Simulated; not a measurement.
# Mn2CrF6: what a guessed cell relaxes into, part 3 of 4

Where does this trial cell of Mn2CrF6 go when cell and atoms are let free?

DFT PBE, scalar-relativistic, plane waves, PAW. Earlier steps stand in the parts before.

## (4) Relaxation on the finer mesh

The end of the coarse run is made exact in the group found at a tolerance of 0.06 Å and reduced to its primitive cell.

The input, input.yaml:

```yaml
crystal:
  lattice:
    - [0.0, 4.0517866994, 4.0517866994]
    - [4.0517866994, 0.0, 4.0517866994]
    - [4.0517866994, 4.0517866994, 0.0]
  atoms:
    - { symbol: Mn, position: [0.25, 0.25, 0.25], spin: 4.24 }
    - { symbol: Mn, position: [0.75, 0.75, 0.75], spin: 4.24 }
    - { symbol: Cr, position: [0.0, 0.0, 0.0], spin: 4.73 }
    - { symbol: F, position: [0.5, 0.0, 0.0] }
    - { symbol: F, position: [0.0, 0.5, 0.5] }
    - { symbol: F, position: [0.0, 0.5, 0.0] }
    - { symbol: F, position: [0.5, 0.0, 0.5] }
    - { symbol: F, position: [0.0, 0.0, 0.5] }
    - { symbol: F, position: [0.5, 0.5, 0.0] }
basis:
  ecutwfc: 420
kpoints:
  mp_grid: { grid: [8, 8, 8] }
hamiltonian:
  xc: pbe
scf:
  occupations: { method: gaussian, width: 0.1 }
output:
  forces: true
  stress: true
  eigenvalues: true
  populations: true
magnetization:
  spin_polarized: true
relax:
  adjacent_minimum: "off"
  f_tol: 0.01
  max_steps: 80
  cell: { stress_tol: 0.05 }
```

Started as:

```console
dft run input.yaml --threads 1 --pin off --max-ram 2560MiB --backend cpu --events-out ev --progress --plain --runs-dir out
```

Log:

```text
Warning: RAYON_NUM_THREADS=1 ignored (pool sized by the plan → 1); use --threads N
Engine: dft, x86_64-unknown-linux-gnu
Pseudopotentials: kind: paw
Pseudopotential: Mn, paw, valence charge 15, recommended cutoff 420 eV (normal), Mn.paw
Pseudopotential: Cr, paw, valence charge 14, recommended cutoff 420 eV (normal), Cr.paw
Pseudopotential: F, paw, valence charge 7, recommended cutoff 420 eV (normal), F.paw
Functional definition: PBE
  parameter kappa = 0.804
  parameter beta = 0.06672455060314922
  exchange = pbe_x(kappa = kappa, mu = beta*pi^2/3)
  correlation = pbe_c(beta = beta)
Crystal: 9 atoms, lattice volume = 133.036 Å³
Basis set: ecut = 420 eV, 2637 PW (Γ), exchange–correlation on 80×80×80 points (8 copies of the dense FFT grid, shifted against one another)
Bands: 60, of which v1, the nominal top of the filled ones, is band 43 counted from 1 (42 counted from 0)
Symmetry: 48 space group operations
Space group: Fm-3m (ITA 225), of the structure as read, at distance tolerance 5.1e-5 Å
Magnetic group: BNS 225.116 (UNI 1618), of the structure as read, at distance tolerance 5.1e-5 Å
k-points: 29 of 512
Non-local potential: Mn, projectors of the file, l = 0: 3, l = 1: 2, l = 2: 3, l = 3: 1
Non-local potential: Cr, projectors of the file, l = 0: 3, l = 1: 2, l = 2: 3, l = 3: 1
Non-local potential: F, projectors of the file, l = 0: 2, l = 1: 2, l = 2: 1
PAW form: soft (Blöchl's): semilocal exchange-correlation on the pseudo side does not see the compensation charge
PAW one-centre angular grid: Mn, 590 points (default); XC on 64 Gauss nodes
PAW one-centre angular grid: Cr, 590 points (default); XC on 64 Gauss nodes
PAW one-centre angular grid: F, 110 points (default); XC on 64 Gauss nodes
Initial density: superposition of atomic densities (chi_scale 0.1, normalization cell, long waves kept (reshape's long-wave potential 0.17 eV rms))
Starting moments: Σ|m| = 13.21 μB on 3 of 9 sites
Initial wavefunctions: pseudopotential atomic-orbital guess
Functional: x = pbe(κ = 0.804, μ = 0.2195149727645171), c = pbe(β = 0.06672455060314922)
SCF iter   1: F=—  HF=-16042.197101 eV  |F-HF|=—  |Δ(HF+E_count)|=         —  Δρ=1.56e-1 (↑1.56e-1 ↓1.33e-1)  dr2=9.38e1  dr2_m=1.91e0  M=13.789 μB ∫|m|=13.793 μB  β_m=0.30  ethr=3.10e-3  ⟨swp⟩=5.3  Hψ=12482  notcnv=0  defer=95
Mixer restart at iter 1: flushing history
preconditioner: auto → Kerker (q_TF=auto, 2.537 Å⁻¹)  [metal: Δε(μ)=0.022 eV  Ē_g=11.471 eV  σ=0.100 eV  W_gap=0.12  n_scr=26 (ndim 8)  ℏωp=25.3 eV  f_vac=0.143  D(μ)=3.24/eV (n_scr^D=14)]
spin=Collinear: Kerker preconditioning applied to the charge; magnetization (m = ρ↑ − ρ↓) channel mixes plain (no charge-response kernel on spin).
SCF iter   2: F=—  HF=-16030.000172 eV  |F-HF|=—  |Δ(HF+E_count)|=    1.22e1  Δρ=6.50e-2 (↑6.50e-2 ↓2.73e-2)  dr2=1.23e1  dr2_m=7.99e-1  M=14.000 μB ∫|m|=14.002 μB  β_m=0.36  ethr=3.10e-3  ⟨swp⟩=3.8  Hψ=8022  notcnv=0  defer=340
SCF iter   3: F=—  HF=-16027.549295 eV  |F-HF|=—  |Δ(HF+E_count)|=    2.45e0  Δρ=2.61e-2 (↑2.61e-2 ↓1.49e-2)  dr2=2.55e0  dr2_m=1.60e-1  M=14.000 μB ∫|m|=14.001 μB  β_m=0.54  ethr=3.10e-3  ⟨swp⟩=2.9  Hψ=7308  notcnv=0  defer=326
SCF iter   4: F=—  HF=-16026.840867 eV  |F-HF|=—  |Δ(HF+E_count)|=   7.08e-1  Δρ=9.08e-3 (↑8.51e-3 ↓9.08e-3)  dr2=3.91e-1  dr2_m=1.56e-2  M=14.000 μB ∫|m|=14.004 μB  β_m=0.63  ethr=2.96e-3  ⟨swp⟩=2.6  Hψ=5024  notcnv=0  defer=324
SCF iter   5: F=—  HF=-16026.897575 eV  |F-HF|=—  |Δ(HF+E_count)|=   5.67e-2  Δρ=7.71e-3 (↑7.71e-3 ↓4.84e-3)  dr2=1.74e-1  dr2_m=1.97e-2  M=14.000 μB ∫|m|=14.003 μB  β_m=0.79  ethr=4.55e-4  ⟨swp⟩=2.7  Hψ=6050  notcnv=0  defer=306
SCF iter   6: F=—  HF=-16026.913211 eV  |F-HF|=—  |Δ(HF+E_count)|=         —  Δρ=3.40e-3 (↑3.40e-3 ↓1.68e-3)  dr2=4.24e-2  dr2_m=3.56e-3  M=14.000 μB ∫|m|=14.004 μB  β_m=0.79  ethr=2.02e-4  ⟨swp⟩=2.0  Hψ=6139  notcnv=0  defer=306
Mixer restart at iter 6: flushing history
SCF iter   7: F=—  HF=-16026.920562 eV  |F-HF|=—  |Δ(HF+E_count)|=   7.35e-3  Δρ=1.69e-3 (↑1.69e-3 ↓1.13e-3)  dr2=2.58e-2  dr2_m=4.69e-4  M=14.000 μB ∫|m|=14.003 μB  β_m=0.81  ethr=4.93e-5  ⟨swp⟩=2.1  Hψ=6240  notcnv=0  defer=301
SCF iter   8: F=—  HF=-16026.922715 eV  |F-HF|=—  |Δ(HF+E_count)|=   2.15e-3  Δρ=2.62e-3 (↑2.62e-3 ↓8.87e-4)  dr2=2.42e-2  dr2_m=1.90e-3  M=14.000 μB ∫|m|=14.004 μB  β_m=0.51  ethr=3.00e-5  ⟨swp⟩=2.0  Hψ=4921  notcnv=0  defer=301
SCF iter   9: F=—  HF=-16026.926860 eV  |F-HF|=—  |Δ(HF+E_count)|=   4.15e-3  Δρ=7.37e-4 (↑7.37e-4 ↓5.80e-4)  dr2=6.47e-3  dr2_m=1.23e-4  M=14.000 μB ∫|m|=14.003 μB  β_m=0.80  ethr=2.81e-5  ⟨swp⟩=2.0  Hψ=4258  notcnv=0  defer=301
SCF iter  10: F=—  HF=-16026.930726 eV  |F-HF|=—  |Δ(HF+E_count)|=   3.87e-3  Δρ=1.39e-3 (↑1.39e-3 ↓4.98e-4)  dr2=2.63e-3  dr2_m=6.10e-4  M=14.000 μB ∫|m|=14.003 μB  β_m=0.90  ethr=7.53e-6  ⟨swp⟩=2.0  Hψ=5088  notcnv=0  defer=308
SCF iter  11: F=—  HF=-16026.931990 eV  |F-HF|=—  |Δ(HF+E_count)|=   1.26e-3  Δρ=1.00e-3 (↑1.00e-3 ↓1.66e-4)  dr2=1.81e-3  dr2_m=2.57e-4  M=14.000 μB ∫|m|=14.003 μB  β_m=0.95  ethr=3.06e-6  ⟨swp⟩=2.1  Hψ=4997  notcnv=0  defer=308
SCF iter  12: F=—  HF=-16026.932081 eV  |F-HF|=—  |Δ(HF+E_count)|=   9.06e-5  Δρ=1.75e-4 (↑1.75e-4 ↓5.59e-5)  dr2=5.49e-5  dr2_m=7.60e-6  M=14.000 μB ∫|m|=14.003 μB  β_m=0.93  ethr=2.11e-6  ⟨swp⟩=1.5  Hψ=3963  notcnv=0  defer=308
SCF iter  13: F=—  HF=-16026.932160 eV  |F-HF|=—  |Δ(HF+E_count)|=   7.96e-5  Δρ=1.08e-4 (↑1.08e-4 ↓2.86e-5)  dr2=2.10e-5  dr2_m=3.27e-6  M=14.000 μB ∫|m|=14.003 μB  β_m=0.96  ethr=6.38e-8  ⟨swp⟩=2.0  Hψ=5396  notcnv=0  defer=308
SCF iter  14: F=—  HF=-16026.932161 eV  |F-HF|=—  |Δ(HF+E_count)|=   2.88e-7  Δρ=3.37e-5 (↑3.37e-5 ↓1.12e-5)  dr2=2.95e-6  dr2_m=2.74e-7  M=14.000 μB ∫|m|=14.003 μB  β_m=0.98  ethr=2.44e-8  ⟨swp⟩=2.0  Hψ=4446  notcnv=0  defer=308
SCF iter  15: F=—  HF=-16060.606521 eV  |F-HF|=—  |Δ(HF+E_count)|=         —  Δρ=4.11e-1 (↑4.11e-1 ↓3.90e-1)  dr2=4.61e-1  dr2_m=1.96e2  M=-4.395 μB ∫|m|=13.691 μB  β_m=1.00  ethr=3.44e-9  ⟨swp⟩=2.3  Hψ=5111  notcnv=0  defer=308
Mixer restart at iter 15: flushing history
SCF iter  16: F=—  HF=-16027.785538 eV  |F-HF|=—  |Δ(HF+E_count)|=    3.28e1  Δρ=5.05e-2 (↑1.54e-2 ↓5.05e-2)  dr2=2.60e0  dr2_m=9.33e-1  M=-5.084 μB ∫|m|=13.875 μB  β_m=0.98  ethr=5.81e-5  ⟨swp⟩=3.9  Hψ=9761  notcnv=0  defer=310
SCF iter  17: F=—  HF=-16027.851205 eV  |F-HF|=—  |Δ(HF+E_count)|=   6.57e-2  Δρ=4.87e-2 (↑3.50e-2 ↓4.87e-2)  dr2=3.97e0  dr2_m=9.49e-1  M=-3.932 μB ∫|m|=13.844 μB  β_m=0.65  ethr=5.81e-5  ⟨swp⟩=3.6  Hψ=10061  notcnv=0  defer=412
SCF iter  18: F=—  HF=-16026.978638 eV  |F-HF|=—  |Δ(HF+E_count)|=   8.73e-1  Δρ=5.88e-3 (↑5.87e-3 ↓5.88e-3)  dr2=9.86e-2  dr2_m=1.72e-2  M=-4.377 μB ∫|m|=13.841 μB  β_m=0.80  ethr=5.81e-5  ⟨swp⟩=3.6  Hψ=8312  notcnv=0  defer=408
SCF iter  19: F=—  HF=-16026.993871 eV  |F-HF|=—  |Δ(HF+E_count)|=   1.52e-2  Δρ=2.22e-3 (↑2.22e-3 ↓9.44e-4)  dr2=2.05e-2  dr2_m=1.17e-3  M=-4.404 μB ∫|m|=13.845 μB  β_m=0.90  ethr=5.81e-5  ⟨swp⟩=2.1  Hψ=6800  notcnv=0  defer=417
SCF iter  20: F=—  HF=-16026.990151 eV  |F-HF|=—  |Δ(HF+E_count)|=   3.72e-3  Δρ=2.63e-3 (↑2.63e-3 ↓8.45e-4)  dr2=5.82e-3  dr2_m=2.60e-3  M=-4.464 μB ∫|m|=13.839 μB  β_m=0.81  ethr=2.39e-5  ⟨swp⟩=2.1  Hψ=5678  notcnv=0  defer=417
SCF iter  21: F=—  HF=-16026.991948 eV  |F-HF|=—  |Δ(HF+E_count)|=   1.80e-3  Δρ=1.58e-3 (↑1.58e-3 ↓1.01e-3)  dr2=3.78e-3  dr2_m=1.02e-3  M=-4.480 μB ∫|m|=13.842 μB  β_m=0.91  ethr=6.76e-6  ⟨swp⟩=2.0  Hψ=5907  notcnv=0  defer=417
SCF iter  22: F=—  HF=-16026.992519 eV  |F-HF|=—  |Δ(HF+E_count)|=   5.72e-4  Δρ=3.57e-4 (↑3.57e-4 ↓2.80e-4)  dr2=2.34e-4  dr2_m=4.11e-5  M=-4.470 μB ∫|m|=13.843 μB  β_m=0.79  ethr=4.39e-6  ⟨swp⟩=2.1  Hψ=5237  notcnv=0  defer=417
SCF iter  23: F=—  HF=-16026.992502 eV  |F-HF|=—  |Δ(HF+E_count)|=   1.70e-5  Δρ=1.60e-4 (↑1.60e-4 ↓1.22e-4)  dr2=9.86e-5  dr2_m=1.31e-5  M=-4.464 μB ∫|m|=13.843 μB  β_m=0.89  ethr=2.72e-7  ⟨swp⟩=2.0  Hψ=5433  notcnv=0  defer=417
SCF iter  24: F=—  HF=-16026.992499 eV  |F-HF|=—  |Δ(HF+E_count)|=   3.63e-6  Δρ=2.10e-5 (↑1.98e-5 ↓2.10e-5)  dr2=5.23e-6  dr2_m=3.13e-8  M=-4.468 μB ∫|m|=13.843 μB  β_m=0.95  ethr=1.15e-7  ⟨swp⟩=1.5  Hψ=3589  notcnv=0  defer=417
SCF iter  25: F=—  HF=-16026.992498 eV  |F-HF|=—  |Δ(HF+E_count)|=   8.54e-7  Δρ=2.71e-5 (↑2.71e-5 ↓1.69e-5)  dr2=2.63e-6  dr2_m=2.23e-7  M=-4.469 μB ∫|m|=13.843 μB  β_m=0.97  ethr=6.08e-9  ⟨swp⟩=1.5  Hψ=3627  notcnv=0  defer=417
SCF iter  26: F=—  HF=-16026.992497 eV  |F-HF|=—  |Δ(HF+E_count)|=   7.26e-7  Δρ=8.56e-6 (↑8.56e-6 ↓5.96e-6)  dr2=4.52e-7  dr2_m=2.48e-8  M=-4.468 μB ∫|m|=13.843 μB  β_m=0.99  ethr=3.06e-9  ⟨swp⟩=1.6  Hψ=3629  notcnv=0  defer=417
SCF iter  27: F=—  HF=-16026.992497 eV  |F-HF|=—  |Δ(HF+E_count)|=   3.49e-7  Δρ=3.98e-6 (↑3.62e-6 ↓3.98e-6)  dr2=1.05e-7  dr2_m=5.53e-9  M=-4.469 μB ∫|m|=13.843 μB  β_m=0.99  ethr=5.26e-10  ⟨swp⟩=1.9  Hψ=3910  notcnv=0  defer=417
SCF iter  28: F=—  HF=-16026.992497 eV  |F-HF|=—  |Δ(HF+E_count)|=   7.88e-8  Δρ=1.42e-6 (↑1.42e-6 ↓1.42e-6)  dr2=1.25e-8  dr2_m=2.92e-10  M=-4.469 μB ∫|m|=13.843 μB  β_m=0.96  ethr=1.23e-10  ⟨swp⟩=1.9  Hψ=3918  notcnv=0  defer=417
SCF iter  29: F=-16026.992497 eV  HF=-16026.992497 eV  |F-HF|=1.48e-9  |Δ(HF+E_count)|=   1.54e-8  Δρ=4.66e-7 (↑4.25e-7 ↓4.66e-7)  dr2=8.95e-10  dr2_m=9.17e-11  M=-4.469 μB ∫|m|=13.843 μB  ethr=1.45e-11  ⟨swp⟩=9.3  Hψ=14489  notcnv=0
SCF 1 converged in 29 iterations: F = -16026.992497 eV  dr2 = 8.95e-10
relax step   1: F+E_penalty+E_count = -16026.99249674 eV  Δ(F+E_penalty+E_count) = +0.000e0 eV  max|allowed force component| = 1.847e-19 eV/Å  Δτ_max = 0.0000 Å  P = -0.317 GPa  Ω = 133.036 Å³  (29 SCF iters, dr2 threshold 1.00e-7 eV, accepted)
[... 17 lines left out ...]
relax step   2: F+E_penalty+E_count = -16026.99398881 eV  Δ(F+E_penalty+E_count) = -1.492e-3 eV  max|allowed force component| = 1.446e-18 eV/Å  Δτ_max = 0.0000 Å  P = -0.126 GPa  Ω = 132.731 Å³  energy of the carried Pulay correction = +1.070e-3 eV  (9 SCF iters, dr2 threshold 2.52e-7 eV, accepted)
[... 15 lines left out ...]
relax step   3: F+E_penalty+E_count = -16026.99476651 eV  Δ(F+E_penalty+E_count) = -7.777e-4 eV  max|allowed force component| = 8.433e-19 eV/Å  Δτ_max = 0.0000 Å  P = -0.000 GPa  Ω = 132.532 Å³  energy of the carried Pulay correction = +1.769e-3 eV  (10 SCF iters, dr2 threshold 3.94e-8 eV, accepted)
[... 24 lines left out ...]
relax step   4: F+E_penalty+E_count = -16026.99343763 eV  Δ(F+E_penalty+E_count) = +1.329e-3 eV  max|allowed force component| = 1.116e-18 eV/Å  Δτ_max = 0.0000 Å  P = -0.027 GPa  Ω = 132.532 Å³  stress off target by 2.69e-2 GPa  SCF on the basis re-selected at this cell (its energy is not comparable with the rows above)  (17 SCF iters)
basis re-selected at this cell: Δ(F+E_penalty+E_count) = +1.329e-3 eV, ΔP = -0.027 GPa vs the last step (what re-selecting the basis moved, of the pressure what is left beyond the Pulay correction that the steps carried, after the strain that the cell walked since its last selection, with what the two solves' SCF thresholds leave and, on support functions, any second-order correction that the steps lacked; it is no measure of the basis error at this ecutwfc). This SCF's stress stands 2.69e-2 GPa from its target on what of the cell is left free (relax.cell.stress_tol is 5.00e-2 GPa) and its largest allowed force component is 1.12e-18 eV/Å (relax.f_tol is 1.00e-2 eV/Å): within both
SCF converged after 17 iterations
Magnetization: -4.4621 μB (40.7689 up, 45.2311 down)
Absolute magnetization: 13.8405 μB (∫|ρ↑−ρ↓|, with the PAW one-centre terms)
Spin contamination: 4.7538 ħ² per cell (⟨S²⟩ above its minimum at these occupations)
Per-site moments (μB) at R_I (Å): [(-3.835558066038061, 0.8346244505592195), (-3.8355580660380606, 0.8346244505592192), (4.293571610954989, 1.180337217469041), (-0.060674097782328774, 0.8346244505592195), (-0.060674097782329614, 0.8346244505592192), (-0.06067409778232996, 0.8346244505592195), (-0.06067409778232979, 0.8346244505592192), (-0.060674097782329676, 0.8346244505592195), (-0.06067409778232942, 0.8346244505592192)]
Free energy (F): -16026.993438 eV
Harris-Foulkes:  -16026.993438 eV  (|F-HF|=6.00e-11)
Internal energy: -16026.964859 eV  (E = F + TS)
E sigma→0 (E₀):  -16026.979148 eV
Entropy (-TS):   -0.028578 eV (-3.175 meV/atom)
Fermi energy:    5.846759 eV
--- Per-component energies (eV) ---
  E_band       = -1292.730567
  E_kinetic    = 2173.551461
  E_local      = -11418.875352  (includes V_loc(G=0)·N_el)
  E_nonlocal   = 1037.548475
  E_hartree    = 4622.623139
  E_xc         = -833.704833
  E_vxc        = -1066.178335  (∫ρ·V_xc dr)
  E_paw        = -5019.746744  (= ΣΔE_a)
  E_vpaw       = -1264.035935  (= ΣTr[D̂ρ^β])
  E_aug_tail   = 0.013013  (compensation charges beyond the density's cutoff)
  E_ewald      = -6588.374018
  E_smearing   = -0.028578  (= −TS)
  E_closure    = -0.000000  (closes the sum)
  Σ components = -16026.993438   (vs F -16026.993438, Δ=0.00e0)
--- Forces (eV/Å), atoms counted from 1 ---
  atom   1  Mn    -0.00000000    -0.00000000    -0.00000000
  atom   2  Mn     0.00000000     0.00000000     0.00000000
  atom   3  Cr    -0.00000000    -0.00000000    -0.00000000
  atom   4  F      0.00000000     0.00000000    -0.00000000
  atom   5  F      0.00000000     0.00000000     0.00000000
  atom   6  F     -0.00000000    -0.00000000    -0.00000000
  atom   7  F      0.00000000     0.00000000     0.00000000
  atom   8  F      0.00000000     0.00000000    -0.00000000
  atom   9  F      0.00000000    -0.00000000     0.00000000
  max |Σ_I F_I| component: 3.61e-19 eV/Å
--- Stress (GPa, compression-positive) ---
       -0.026870      -0.000000      -0.000000
       -0.000000      -0.026870      -0.000000
        0.000000      -0.000000      -0.026870
  P = ⅓ Tr σ = -0.0269 GPa (-0.269 kbar)
--- Band table (eV; the first three rows and the last of 58) ---
  k-point 0 ↑: bands = ["-71.2514", "-71.2512", "-65.8104", "-40.1078", "-40.1078", "-40.1078", "-40.1011", "-40.1011", "-40.1011", "-37.2671", "-37.2671", "-37.2671", "-18.4438", "-17.9402", "-17.9402", "-17.9402", "-17.9064", "-17.9064", "-2.0906", "-0.8031", "-0.8031", "-0.8031", "-0.7258", "-0.7258", "-0.4116", "-0.4116", "-0.4116", "1.0980", "1.0980", "1.0980", "1.1949", "1.1949", "1.1949", "1.7363", "1.7363", "1.7363", "5.4529", "5.4529", "5.4529", "5.4813", "5.4813", "6.1101", "7.2547", "7.2547", "7.2547", "7.8609", "7.8609", "8.1563", "8.1563", "8.1563", "9.8065", "9.8065", "11.7927", "13.4952", "13.4952", "13.4952", "15.4601", "15.5020", "15.5020", "15.5020"]
[... 3 lines left out ...]
--- Relaxed structure (3 steps of the walk, 3 accepted, 1 SCFs on fresh bases) ---
  F+E_penalty+E_count = -16026.99343763 eV   max|allowed force component| = 1.116e-18 eV/Å   (the final SCF, on the basis selected at the relaxed cell)
  cell:  # Å, volume = 132.5322 Å³
    - [-6.050754289063514e-35, 4.046664002711367, 4.046664002711367]
    - [4.046664002711367, 9.951898501749151e-37, 4.046664002711367]
    - [4.046664002711367, 4.046664002711367, 2.965665753521262e-35]
  atoms:
    - { symbol: Mn, position: [0.25, 0.25, 0.25] }
    - { symbol: Mn, position: [0.7499999999999999, 0.7499999999999999, 0.7499999999999999] }
    - { symbol: Cr, position: [-1.1349542846900855e-34, 1.0929538623672567e-34, 1.0745174305668296e-34] }
    - { symbol: F, position: [0.5, 0.0, 0.0] }
    - { symbol: F, position: [0.0, 0.5, 0.5] }
    - { symbol: F, position: [0.0, 0.5, 0.0] }
    - { symbol: F, position: [0.5, 0.0, 0.5] }
    - { symbol: F, position: [-2.2030537093658011e-35, -2.2030537093658011e-35, 0.5] }
    - { symbol: F, position: [0.5, 0.5, 0.0] }
--- Löwdin populations: 9 sites ---
  site symbol       q [e]    m [muB]
     0     Mn     13.5047    -4.3220
     1     Mn     13.5047    -4.3220
     2     Cr     13.0630     4.6670
     3      F      7.6069    -0.0769
     4      F      7.6069    -0.0769
     5      F      7.6069    -0.0769
     6      F      7.6069    -0.0769
     7      F      7.6069    -0.0769
     8      F      7.6069    -0.0769
  spilling = 0.003330 (of n_electrons = 86.000000)
```

It took 1.8 min on 1 thread of Intel Xeon 6975P-C (Granite Rapids), shared host; peak memory 0.82 GiB.

Step by step:

| step | E - E(step 1) (eV/cell) | largest force component (eV/Å) | pressure (GPa) | volume (Å³) |
| --- | --- | --- | --- | --- |
| 1 | 0.0000 | 0.0000 | -0.32 | 133.04 |
| 2 | -0.0015 | 0.0000 | -0.13 | 132.73 |
| 3 | -0.0023 | 0.0000 | 0.00 | 132.53 |
| 4 | -0.0009 | 0.0000 | -0.03 | 132.53 |

Step 1 is the start. Step 4 repeats the geometry before it on a plane-wave basis chosen anew for that cell, so its energy need not be comparable with the rows above.

Lengths and angles in the start's conventional setting:

|  | before | after | change |
| --- | --- | --- | --- |
| a (Å) | 8.104 | 8.093 | -0.1 % |
| b (Å) | 8.104 | 8.093 | -0.1 % |
| c (Å) | 8.104 | 8.093 | -0.1 % |
| volume (Å³/atom) | 14.78 | 14.73 | -0.4 % |
| shortest distance (Å) | 2.026 | 2.023 | -0.1 % |
| space group (0.01 Å) | Fm-3m | Fm-3m | same |

Forces and stress were held to the start's 48 operations: a distortion of lower symmetry was not tested.

By site:

```csv
atom,moment in the atom's sphere (μB),Löwdin electrons
Mn1,-3.84,13.50
Mn2,-3.84,13.50
Cr3,4.29,13.06
F4,-0.06,7.61
F5,-0.06,7.61
F6,-0.06,7.61
F7,-0.06,7.61
F8,-0.06,7.61
F9,-0.06,7.61
```

The Löwdin counts miss 0.29 of the 86 electrons, which the atomic orbitals do not span, so they are no charges.

[end of part 3 of 4]
